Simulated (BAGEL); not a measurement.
# SiHOF2 (SMILES O[Si](F)F) at ROHF/6-311+G(d,p) (density fitting with qzvpp-jkfit)

Aim: the energy change on altering one bond length of SiHOF2 at ROHF/6-311+G** (density fitting with qzvpp-jkfit), from 2 runs. 

The calculation is run with BAGEL 1.2.2.

3 further runs of the same task are left out: 2 that didn't finish, 1 set aside as unsound or not needed.

### 1 The system as given

The species is SiHOF2 (5 atoms), meant as a doublet with charge 0. SMILES: `O[Si](F)F`. The shape is that of a PBE0-D4/def2-TZVP optimisation. This is one conformer, not always the lowest.

Bond lengths: O1–Si2 1.627 Å, Si2–F3 1.584 Å, Si2–F4 1.592 Å, O1–H5 0.959 Å. Angles: O1–Si2–F3 105.6°, O1–Si2–F4 111.0°, F3–Si2–F4 107.4°, Si2–O1–H5 118.5°.

### 2 The energy at ROHF/6-311+G(d,p) (density fitting with qzvpp-jkfit)

input.json

```json
{ "bagel": [

{
  "title": "molecule",
  "basis": "6-311+gss.json",
  "df_basis": "qzvpp-jkfit",
  "angstrom": true,
  "geometry": [
    { "atom": "O", "xyz": [    0.144800,    1.087900,   -0.214100 ] },
    { "atom": "Si", "xyz": [   -0.086900,   -0.365800,    0.478600 ] },
    { "atom": "F", "xyz": [    1.362100,   -0.934000,    0.772500 ] },
    { "atom": "F", "xyz": [   -0.797000,   -1.371300,   -0.531000 ] },
    { "atom": "H", "xyz": [   -0.623100,    1.583200,   -0.506000 ] }
  ]
},
{
  "title": "rohf",
  "nopen": 1
},
{
  "title": "print",
  "file": "orbitals.molden",
  "orbitals": true
}

]}
```

The basis set 6-311+G** is read from a file made from the Basis Set Exchange's data (not shown).

Started as:

```
$ BAGEL_NUM_THREADS=1 BAGEL input.json > input.out
```

Log:

```text
* using 1 threads per process

  ===============================================================
  ===============================================================

  *** Geometry ***

  { "atom" : "O", "xyz" : [      0.273632,      2.055833,     -0.404590 ] },
  { "atom" : "Si", "xyz" : [     -0.164217,     -0.691262,      0.904423 ] },
  { "atom" : "F", "xyz" : [      2.573996,     -1.765004,      1.459813 ] },
  { "atom" : "F", "xyz" : [     -1.506112,     -2.591381,     -1.003445 ] },
  { "atom" : "H", "xyz" : [     -1.177488,      2.991814,     -0.956201 ] },

  Number of auxiliary basis functions:      377

  Since a DF basis is specified, we compute 2- and 3-index integrals:
    o Being stored without compression. Storage requirement is 0.031 GB

  Number of basis functions:      102
  Number of electrons      :       41

    * METHOD: MOLECULE                             0.13

  *** Open-shell HF ***

  === Nuclear Repulsion ===
   177.1092874615

      * DIIS with orbital gradients will be used.

  === ROHF iteration (6-311+gss.json) ===
      0       -562.95609783          0.07784251           0.10
      1       -563.23692909          0.05838923           0.10
      2       -563.37308492          0.03818917           0.09
      3       -563.47318037          0.00153952           0.09
      4       -563.47419993          0.00070809           0.10
      5       -563.47440716          0.00026740           0.10
      6       -563.47444549          0.00006252           0.10
      7       -563.47446022          0.00001370           0.10
      8       -563.47446253          0.00000408           0.10
      9       -563.47446292          0.00000200           0.10
     10       -563.47446299          0.00000069           0.10
     11       -563.47446299          0.00000017           0.10
     12       -563.47446300          0.00000007           0.10
     13       -563.47446301          0.00000003           0.10
     14       -563.47446301          0.00000001           0.10
     15       -563.47446301          0.00000000           0.10
    * SCF iteration converged.

    * S^2 (ROHF) is 0.7500

    * Permanent dipole moment:
           (    0.937074,    -0.684162,    -0.235461) a.u.

    * METHOD: ROHF                                 1.70

    * METHOD: PRINT                                0.02

  ===============================================================
```

Wall time 2 s (1 thread of Arm Neoverse V2, shared host).

### 3 The distorted shape, same level

job.json

```json
{ "bagel" : [

{
  "title" : "molecule",
  "basis" : "6-311+gss.json",
  "df_basis" : "qzvpp-jkfit",
  "angstrom" : true,
  "geometry" : [
    { "atom" : "O", "xyz" : [   -0.579707,    1.372003,   -0.361051 ] },
    { "atom" : "Si", "xyz" : [   -0.811407,   -0.081697,    0.331649 ] },
    { "atom" : "F", "xyz" : [    1.362100,   -0.934000,    0.772500 ] },
    { "atom" : "F", "xyz" : [   -1.521507,   -1.087197,   -0.677951 ] },
    { "atom" : "H", "xyz" : [   -1.347607,    1.867303,   -0.652951 ] }
  ]
},
{
  "title" : "rohf",
  "nopen" : 1
},
{
  "title" : "print",
  "file" : "orbitals.molden",
  "orbitals" : true
}

]}
```

The basis set 6-311+G** is read from a file made from the Basis Set Exchange's data (not shown).

Started as:

```
$ BAGEL_NUM_THREADS=1 BAGEL job.json > job.out
```

Log:

```text
* using 1 threads per process

  ===============================================================
  ===============================================================

  *** Geometry ***

  { "atom" : "O", "xyz" : [     -1.095487,      2.592710,     -0.682288 ] },
  { "atom" : "Si", "xyz" : [     -1.533337,     -0.154385,      0.626726 ] },
  { "atom" : "F", "xyz" : [      2.573996,     -1.765004,      1.459813 ] },
  { "atom" : "F", "xyz" : [     -2.875232,     -2.054505,     -1.281142 ] },
  { "atom" : "H", "xyz" : [     -2.546608,      3.528691,     -1.233899 ] },

  Number of auxiliary basis functions:      377

  Since a DF basis is specified, we compute 2- and 3-index integrals:
    o Being stored without compression. Storage requirement is 0.031 GB

  Number of basis functions:      102
  Number of electrons      :       41

    * METHOD: MOLECULE                             0.12

  *** Open-shell HF ***

  === Nuclear Repulsion ===
   156.2988598236

      * DIIS with orbital gradients will be used.

  === ROHF iteration (6-311+gss.json) ===
      0       -562.73350570          0.08218267           0.10
      1       -562.84995581          0.07939008           0.10
      2       -563.04234222          0.06111232           0.10
      3       -563.33930387          0.00282235           0.10
      4       -563.34115616          0.00156927           0.10
      5       -563.34204789          0.00080657           0.10
      6       -563.34250102          0.00033505           0.10
      7       -563.34266987          0.00014081           0.10
      8       -563.34273003          0.00006266           0.10
      9       -563.34274932          0.00003197           0.10
     10       -563.34275437          0.00001253           0.09
     11       -563.34275543          0.00000501           0.10
     12       -563.34275556          0.00000198           0.10
     13       -563.34275564          0.00000105           0.10
     14       -563.34275571          0.00000052           0.10
     15       -563.34275570          0.00000026           0.10
     16       -563.34275573          0.00000015           0.10
     17       -563.34275573          0.00000008           0.10
     18       -563.34275574          0.00000004           0.10
     19       -563.34275574          0.00000002           0.10
     20       -563.34275574          0.00000001           0.10
     21       -563.34275574          0.00000001           0.10
    * SCF iteration converged.

    * S^2 (ROHF) is 0.7500

    * Permanent dipole moment:
           (    2.644585,    -1.401178,     0.111267) a.u.

    * METHOD: ROHF                                 2.33

    * METHOD: PRINT                                0.02

  ===============================================================
```

Run time: 2.6 s. Hardware: 1 thread of Arm Neoverse V2, shared host.

### 4 Summary of results

At ROHF/6-311+G** (density fitting with qzvpp-jkfit):

| quantity | value |
| --- | --- |
| first shape: total energy | -563.47446 Eh |
| first shape: dipole moment | 3.01 D |
| first shape: ⟨S²⟩ | 0.750 |
| distorted shape: total energy | -563.34276 Eh |
| distorted shape: dipole moment | 7.61 D |
| distorted shape: ⟨S²⟩ | 0.750 |
| energy change with the Si2–F3 bond stretched from 1.584 to 2.376 Å | 3.584 eV |

**Reading.** With the Si2–F3 bond stretched from 1.584 to 2.376 Å the energy rises by 3.58 eV (83 kcal/mol). The first shape isn't relaxed at this level, so the change isn't measured from a minimum.
